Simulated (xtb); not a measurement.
# NbH4 (SMILES [H][Nb]([H])([H])[H]): GFN2-xTB

We compute energy and forces of NbH4. 

The calculation is run with xtb 6.7.1.

2 further runs of the same task are left out: 2 set aside as unsound or not needed.

### 1 The structure to begin with

The species is NbH4 (5 atoms), meant as a doublet with charge 0. As SMILES, `[H][Nb]([H])([H])[H]`. One bond was lengthened or shortened from a relaxed shape.

Bond lengths: Nb1–H2 1.747 Å, Nb1–H3 2.009 Å, Nb1–H4 1.747 Å, Nb1–H5 1.747 Å. Angles: H2–Nb1–H3 109.5°, H2–Nb1–H4 109.5°, H2–Nb1–H5 109.5°, H3–Nb1–H4 109.5°, H3–Nb1–H5 109.5°, H4–Nb1–H5 109.5°.

### 2 Energy and gradient at GFN2-xTB

Input file coord:

```
$coord
     -0.465845835612     -0.003114268653      0.167696186025  nb
     -0.446287170222     -0.034880564808      3.468197348991  h
      3.105292454291      0.020333453101     -1.118302126031  h
     -2.036397217789      2.697587822356     -0.897296766030  h
     -2.019918805982     -2.692175646735     -0.949358720763  h
$end
```

Started as:

```sh
$ xtb coord --json -u 1 --gfn 2 --grad > out.txt
```

The log of the run:

```text
* xtb version 6.7.1
   ID    Z sym.   atoms
    1   41 nb     1
    2    1 h      2-5

           -------------------------------------------------
          |                Calculation Setup                |
           -------------------------------------------------

          program call               : xtb coord --json -u 1 --gfn 2 --grad
          coordinate file            : coord
          omp threads                :                     1

           -------------------------------------------------
          |                 G F N 2 - x T B                 |
           -------------------------------------------------

      * Hamiltonian:
        H0-scaling (s, p, d)           1.850000    2.230000    2.230000
        zeta-weighting                 0.500000
      * Dispersion:
        s8                             2.700000
        a1                             0.520000
        a2                             5.000000
        s9                             5.000000
      * Repulsion:
        kExp                           1.500000    1.000000
        rExp                           1.000000
      * Coulomb:
        alpha                          2.000000
        third order                    shell-resolved
        anisotropic                    true
        a3                             3.000000
        a5                             4.000000
        cn-shift                       1.200000
        cn-exp                         4.000000
        max-rad                        5.000000

          ...................................................
          :                      SETUP                      :
          :.................................................:
          :  # basis functions                  14          :
          :  # atomic orbitals                  13          :
          :  # shells                            7          :
          :  # electrons                         9          :
          :  max. iterations                   250          :
          :  Hamiltonian                  GFN2-xTB          :
          :  restarted?                      false          :
          :  GBSA solvation                  false          :
          :  PC potential                    false          :
          :  electronic temp.          300.0000000     K    :
          :  accuracy                    1.0000000          :
          :  -> integral cutoff          0.2500000E+02      :
          :  -> integral neglect         0.1000000E-07      :
          :  -> SCF convergence          0.1000000E-05 Eh   :
          :  -> wf. convergence          0.1000000E-03 e    :
          :  Broyden damping             0.4000000          :
          :  net charge                          0          :
          :  unpaired electrons                  1          :
          ...................................................

 iter      E             dE          RMSdq      gap      omega  full diag
   1     -2.1931228 -0.219312E+01  0.165E+01    0.00       0.0  T
   2     -1.3037826  0.889340E+00  0.162E+01    0.00       1.0  T
   3     -3.8527561 -0.254897E+01  0.473E+00    0.00       1.0  T
   4     -3.8502008  0.255530E-02  0.468E+00    0.00       1.0  T
   5     -3.8536538 -0.345297E-02  0.282E+00    0.00       1.0  T
   6     -3.8570854 -0.343162E-02  0.429E-01    0.00       1.0  T
   7     -3.8573841 -0.298642E-03  0.411E-01    0.00       1.0  T
   8     -3.8578711 -0.487061E-03  0.140E-01    0.00       1.0  T
   9     -3.8579390 -0.678438E-04  0.374E-02    0.00       1.2  T
  10     -3.8579419 -0.291712E-05  0.232E-02    0.00       1.9  T
  11     -3.8579421 -0.245605E-06  0.419E-03    0.00      10.7  T
  12     -3.8579422 -0.117581E-07  0.591E-04    0.00      75.7  T
  13     -3.8579422 -0.802438E-09  0.458E-04    0.00      97.7  T

   *** convergence criteria satisfied after 13 iterations ***

         #    Occupation            Energy/Eh            Energy/eV
      -------------------------------------------------------------
         1        2.0000           -0.6549680             -17.8226
         2        2.0000           -0.4608940             -12.5416
         3        2.0000           -0.4608930             -12.5415
         4        2.0000           -0.4452072             -12.1147
         5        0.5000           -0.3820236             -10.3954 (HOMO)
         6        0.5000           -0.3820232             -10.3954 (LUMO)
         7                         -0.3509665              -9.5503
         8                         -0.3393143              -9.2332
         9                         -0.3393133              -9.2332
        10                          0.2143898               5.8338
       ...                                ...                  ...
        13                          0.4355282              11.8513
      -------------------------------------------------------------
                  HL-Gap            0.0000004 Eh            0.0000 eV
             Fermi-level           -0.3979749 Eh          -10.8294 eV

 SCC (total)                   0 d,  0 h,  0 min,  0.001 sec
 SCC setup                      ...        0 min,  0.000 sec (  2.986%)
 Dispersion                     ...        0 min,  0.000 sec (  1.292%)
 classical contributions        ...        0 min,  0.000 sec (  0.573%)
 integral evaluation            ...        0 min,  0.000 sec ( 10.776%)
 iterations                     ...        0 min,  0.001 sec ( 68.024%)
 molecular gradient             ...        0 min,  0.000 sec ( 13.620%)
 printout                       ...        0 min,  0.000 sec (  2.313%)

         :::::::::::::::::::::::::::::::::::::::::::::::::::::
         ::                     SUMMARY                     ::
         :::::::::::::::::::::::::::::::::::::::::::::::::::::
         :: total energy              -3.849990658503 Eh    ::
         :: gradient norm              0.023980983527 Eh/a0 ::
         :: HOMO-LUMO gap              0.000009626256 eV    ::
         ::.................................................::
         :: SCC energy                -3.857941948699 Eh    ::
         :: -> isotropic ES            0.005373675292 Eh    ::
         :: -> anisotropic ES          0.001021388697 Eh    ::
         :: -> anisotropic XC          0.001162532390 Eh    ::
         :: -> dispersion             -0.001573750580 Eh    ::
         :: repulsion energy           0.007951290195 Eh    ::
         :: add. restraining           0.000000000000 Eh    ::
         :: total charge              -0.000000000000 e     ::
         :::::::::::::::::::::::::::::::::::::::::::::::::::::

           -------------------------------------------------
          |                Property Printout                |
           -------------------------------------------------

    * Orbital Energies and Occupations

         #    Occupation            Energy/Eh            Energy/eV
      -------------------------------------------------------------
         1        2.0000           -0.6549680             -17.8226
         2        2.0000           -0.4608940             -12.5416
         3        2.0000           -0.4608930             -12.5415
         4        2.0000           -0.4452072             -12.1147
         5        0.5000           -0.3820236             -10.3954 (HOMO)
         6        0.5000           -0.3820232             -10.3954 (LUMO)
         7                         -0.3509665              -9.5503
         8                         -0.3393143              -9.2332
         9                         -0.3393133              -9.2332
        10                          0.2143898               5.8338
        11                          0.4254018              11.5758
        12                          0.4355072              11.8508
        13                          0.4355282              11.8513
      -------------------------------------------------------------
                  HL-Gap            0.0000004 Eh            0.0000 eV
             Fermi-level           -0.3979749 Eh          -10.8294 eV

     #   Z          covCN         q      C6AA      α(0)
     1  41 nb       3.363     0.388   225.269    27.093
     2   1 h        0.880    -0.086     5.112     3.539
     3   1 h        0.722    -0.131     7.137     4.231
     4   1 h        0.880    -0.086     5.112     3.539
     5   1 h        0.881    -0.086     5.112     3.539

 Mol. C6AA /au·bohr⁶  :        597.101056
 Mol. C8AA /au·bohr⁸  :      41608.028132
 Mol. α(0) /au        :         41.942569

Wiberg/Mayer (AO) data.
largest (>0.10) Wiberg bond orders for each atom

 ---------------------------------------------------------------------------
     #   Z sym  total        # sym  WBO       # sym  WBO       # sym  WBO
 ---------------------------------------------------------------------------
     1  41 nb   3.606 --     2 h    0.905     4 h    0.905     5 h    0.905
                             3 h    0.891
     2   1 h    0.993 --     1 nb   0.905
     3   1 h    0.983 --     1 nb   0.891
     4   1 h    0.993 --     1 nb   0.905
     5   1 h    0.993 --     1 nb   0.905
 ---------------------------------------------------------------------------

Topologies differ in total number of bonds
Writing topology from bond orders to xtbtopo.mol

molecular dipole:
                 x           y           z       tot (Debye)
 q only:       -0.201      -0.001       0.072
   full:       -0.180      -0.001       0.065       0.486
molecular quadrupole (traceless):
                xx          xy          yy          xz          yz          zz
 q only:       -0.611      -0.006       0.369       0.353       0.002       0.242
  q+dip:       -0.243      -0.003       0.147       0.140       0.001       0.096
   full:       -0.866      -0.009       0.523       0.501       0.003       0.343

           -------------------------------------------------
          | TOTAL ENERGY               -3.849990658503 Eh   |
          | GRADIENT NORM               0.023980983527 Eh/α |
          | HOMO-LUMO GAP               0.000009626256 eV   |
           -------------------------------------------------

------------------------------------------------------------------------
------------------------------------------------------------------------
 total:
 * wall-time:     0 d,  0 h,  0 min,  0.007 sec
 *  cpu-time:     0 d,  0 h,  0 min,  0.007 sec
 * ratio c/w:     1.000 speedup
 SCF:
 * wall-time:     0 d,  0 h,  0 min,  0.001 sec
 *  cpu-time:     0 d,  0 h,  0 min,  0.001 sec
 * ratio c/w:     0.999 speedup
```

Standard error:

```text
normal termination of xtb
```

Run time: 0.021 s. Hardware: 1 thread of Intel Xeon 6975P-C (Granite Rapids), shared host.

### 3 Results

Level: GFN2-xTB.

| quantity | value |
| --- | --- |
| total energy | -3.84999 Eh |
| dipole moment | 0.49 D |
| HOMO energy (partly filled) | -10.40 eV |
| LUMO energy | -10.40 eV |
| dispersion energy | -4.13 kJ/mol |
| largest force on an atom | 0.893 eV/Å |
| mean polarisability (D4 model) | 41.9 bohr³ |
